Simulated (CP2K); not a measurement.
**C4H7B (SMILES CBC#CC) at PM6**

What is the vertical ionisation energy of C4H7B at PM6? 

Program for the calculation: CP2K 2026.2.

3 further runs of the same task are left out: 2 that didn't finish, 1 set aside as unsound or not needed.

**1. The molecule**

C4H7B has 12 atoms, charge 0, and is taken as a singlet. SMILES: `CBC#CC`. Geometry: relaxed at GFN2-xTB.

Bond lengths: C1–B2 1.577 Å, B2–C3 1.498 Å, C3–C4 1.210 Å, C4–C5 1.444 Å, C1–H6 1.090 Å, C1–H7 1.087 Å, C1–H8 1.090 Å, B2–H9 1.175 Å, C5–H10 1.090 Å, C5–H11 1.090 Å, C5–H12 1.090 Å. Some angles: C1–B2–C3 120.7°, B2–C3–C4 178.9°, C3–C4–C5 179.7°, C1–B2–H9 119.8°, C3–B2–H9 119.4°, B2–C1–H6 110.2°, B2–C1–H7 114.3°, B2–C1–H8 110.4°, C4–C5–H10 110.7°, C4–C5–H11 109.9°.

**2. A single-point energy at PM6**

Contents of job.inp:

```
&GLOBAL
  PROJECT_NAME job
  RUN_TYPE ENERGY
  PRINT_LEVEL MEDIUM
&END GLOBAL
&FORCE_EVAL
  METHOD Quickstep
  &DFT
    &QS
      METHOD PM6
      EPS_DEFAULT 1.0E-10
      &SE
        &COULOMB
          CUTOFF [angstrom] 50
          RC_RANGE [angstrom] 0
        &END COULOMB
        &EXCHANGE
          CUTOFF [angstrom] 50
          RC_RANGE [angstrom] 0
        &END EXCHANGE
      &END SE
    &END QS
    &POISSON
      PERIODIC NONE
      POISSON_SOLVER ANALYTIC
    &END POISSON
    &SCF
      SCF_GUESS ATOMIC
      EPS_SCF 1.0E-07
      MAX_SCF 80
      &DIAGONALIZATION
        ALGORITHM STANDARD
      &END DIAGONALIZATION
      &MIXING
        METHOD DIRECT_P_MIXING
        ALPHA 0.4
      &END MIXING
    &END SCF
    &PRINT
      &MOMENTS
        PERIODIC F
        REFERENCE COM
        MAX_MOMENT 1
      &END MOMENTS
      &MO ON
        ENERGIES T
        OCCUPATION_NUMBERS T
        NDIGITS 6
        &EACH
          QS_SCF 0
        &END EACH
        ADD_LAST NUMERIC
      &END MO
      &HIRSHFELD OFF
      &END HIRSHFELD
    &END PRINT
  &END DFT
  &SUBSYS
    &CELL
      ABC 17.4 14.3 17.2
      PERIODIC NONE
    &END CELL
    &COORD
      C     -1.972920     0.388190     1.364970
      B     -0.446070     0.005410     1.457650
      C      0.392650    -0.099950     0.221470
      C      1.055700    -0.200360    -0.785140
      C      1.852770    -0.316540    -1.984100
      H     -2.169330     1.292840     1.940770
      H     -2.332810     0.552070     0.352800
      H     -2.586910    -0.389480     1.818380
      H      0.042250    -0.201570     2.505870
      H      2.847780    -0.695990    -1.749480
      H      1.368530    -0.995510    -2.686320
      H      1.948340     0.660890    -2.456880
    &END COORD
    &TOPOLOGY
      &CENTER_COORDINATES
      &END CENTER_COORDINATES
    &END TOPOLOGY
  &END SUBSYS
&END FORCE_EVAL
```

Launch:

```console
$ OMP_NUM_THREADS=1 cp2k.psmp -i job.inp > job.out 2>&1
```

The program printed, cut to the lines that bear on the results:

```text
CP2K| version string:                                       CP2K version 2026.2
[...]
 GLOBAL| Method name                                                        CP2K
[...]
 GLOBAL| Run type                                                         ENERGY
[...]
                             - Atoms:                                         12
[...]
                             - Spherical basis functions:                     27
[...]
 Number of electrons:                                                         26
[...]
     1 P_Mix/Diag. 0.40E+00    0.0     0.90085352       -15.6450801831 -1.56E+01
[...]
    20 DIIS/Diag.  0.92E-07    0.0     0.00000009       -23.4860665194  6.39E-14
  *** SCF run converged in    20 steps ***
  Core-core repulsion energy [eV]:                           1622.37448890190558
  Core Hamiltonian energy [eV]:                             -1006.96524753000256
  Two-electron integral energy [eV]:                        -2508.99522542485784
  Electronic energy [eV]:                                   -2261.46286024243136
  Total energy [eV]:                                         -639.08837134052601
  Atomic reference energy [eV]:                               640.41367788491732
  Heat of formation [kcal/mol]:                                30.56229738030907
[...]
 SE_DIPOLE| Moment [Debye]         -0.19989205      -0.00784648       0.86613206
 SE_DIPOLE| Derivative [a.u.]       0.00000000       0.00000000       0.00000000
 ENERGY| Total FORCE_EVAL ( QS ) energy [hartree]            -23.486066519419019
[...]
```

It took 0.22 s on 1 thread of Arm Neoverse V2, shared host.

**3. The doublet cation**

Contents of qs.inp:

```
&GLOBAL
  PROJECT_NAME qs
  RUN_TYPE ENERGY
  PRINT_LEVEL MEDIUM
&END GLOBAL

&FORCE_EVAL
  METHOD QS
  &DFT
    CHARGE 1
    MULTIPLICITY 2
    SPIN_POLARIZED T
    &QS
      METHOD PM6
      EPS_DEFAULT 1.0E-10
      &SE
        &COULOMB
          CUTOFF [angstrom] 50
          RC_RANGE [angstrom] 0
        &END COULOMB
        &EXCHANGE
          CUTOFF [angstrom] 50
          RC_RANGE [angstrom] 0
        &END EXCHANGE
      &END SE
    &END QS
    ! isolated system
    &POISSON
      PERIODIC NONE
      POISSON_SOLVER ANALYTIC
    &END POISSON
    &SCF
      SCF_GUESS ATOMIC
      EPS_SCF 1.0E-07
      MAX_SCF 50
      &OT
        MINIMIZER DIIS
        PRECONDITIONER FULL_ALL
      &END OT
      &OUTER_SCF
        EPS_SCF 1.0E-07
        MAX_SCF 5
      &END OUTER_SCF
    &END SCF
    ! extra output
    &PRINT
      &MOMENTS
        PERIODIC F
        REFERENCE COM
        MAX_MOMENT 1
      &END MOMENTS
      &MO_CUBES
        NLUMO 5
        NHOMO -1
        WRITE_CUBE F
      &END MO_CUBES
      &HIRSHFELD OFF
      &END HIRSHFELD
    &END PRINT
  &END DFT
  &SUBSYS
    ! vacuum box
    &CELL
      ABC 17.4 14.3 17.2
      PERIODIC NONE
    &END CELL
    &COORD
      C     -1.972920     0.388190     1.364970
      B     -0.446070     0.005410     1.457650
      C      0.392650    -0.099950     0.221470
      C      1.055700    -0.200360    -0.785140
      C      1.852770    -0.316540    -1.984100
      H     -2.169330     1.292840     1.940770
      H     -2.332810     0.552070     0.352800
      H     -2.586910    -0.389480     1.818380
      H      0.042250    -0.201570     2.505870
      H      2.847780    -0.695990    -1.749480
      H      1.368530    -0.995510    -2.686320
      H      1.948340     0.660890    -2.456880
    &END COORD
    &TOPOLOGY
      &CENTER_COORDINATES
      &END CENTER_COORDINATES
    &END TOPOLOGY
  &END SUBSYS
&END FORCE_EVAL
```

Launch:

```console
$ OMP_NUM_THREADS=1 cp2k.psmp qs.inp > qs.out
```

The program printed, cut to the lines that bear on the results:

```text
CP2K| version string:                                       CP2K version 2026.2
[...]
 GLOBAL| Method name                                                        CP2K
[...]
 GLOBAL| Run type                                                         ENERGY
[...]
                             - Atoms:                                         12
[...]
                             - Spherical basis functions:                     27
[...]
 Number of electrons:                                                         13
[...]
     1 OT DIIS     0.15E+00    0.0     0.18900374       -17.1923444786 -1.72E+01
[...]
    14 OT DIIS     0.15E+00    0.0     0.00000004       -23.1358857896 -6.12E-11
  *** SCF run converged in    14 steps ***
  Core-core repulsion energy [eV]:                           1622.37448890190558
  Core Hamiltonian energy [eV]:                              -981.10683107207467
  Two-electron integral energy [eV]:                        -2541.65425382344119
  Electronic energy [eV]:                                   -2251.93395798379515
  Total energy [eV]:                                         -629.55946908188957
  Atomic reference energy [eV]:                               640.41367788491732
  Heat of formation [kcal/mol]:                               250.30402111118025
[...]
 SE_DIPOLE| Moment [Debye]         -1.47815609       0.34320426       0.77576645
 SE_DIPOLE| Derivative [a.u.]       0.00000000       0.00000000       0.00000000
 *** WARNING in qs_scf_post_se.F:140 :: Printing of MO cube files not ***
 *** implemented for Semi-Empirical method.                           ***
 ENERGY| Total FORCE_EVAL ( QS ) energy [hartree]            -23.135885789586695
[...]
```

Run time: 1.6 s. Hardware: 1 thread of Arm Neoverse V2, shared host.

**4. Results**

Level: PM6.

| quantity | value |
| --- | --- |
| singlet C4H7B: total energy | -23.48607 Eh |
| singlet C4H7B: dipole moment | 0.89 D |
| singlet C4H7B: HOMO energy | -9.89 eV |
| singlet C4H7B: heat of formation | 30.6 kcal/mol |
| doublet cation: total energy | -23.13589 Eh |
| doublet cation: heat of formation | 250.3 kcal/mol |
| vertical ionisation energy (to the doublet cation) | 9.529 eV |

**Reading.** Removing an electron at fixed nuclei costs 9.53 eV (220 kcal/mol).
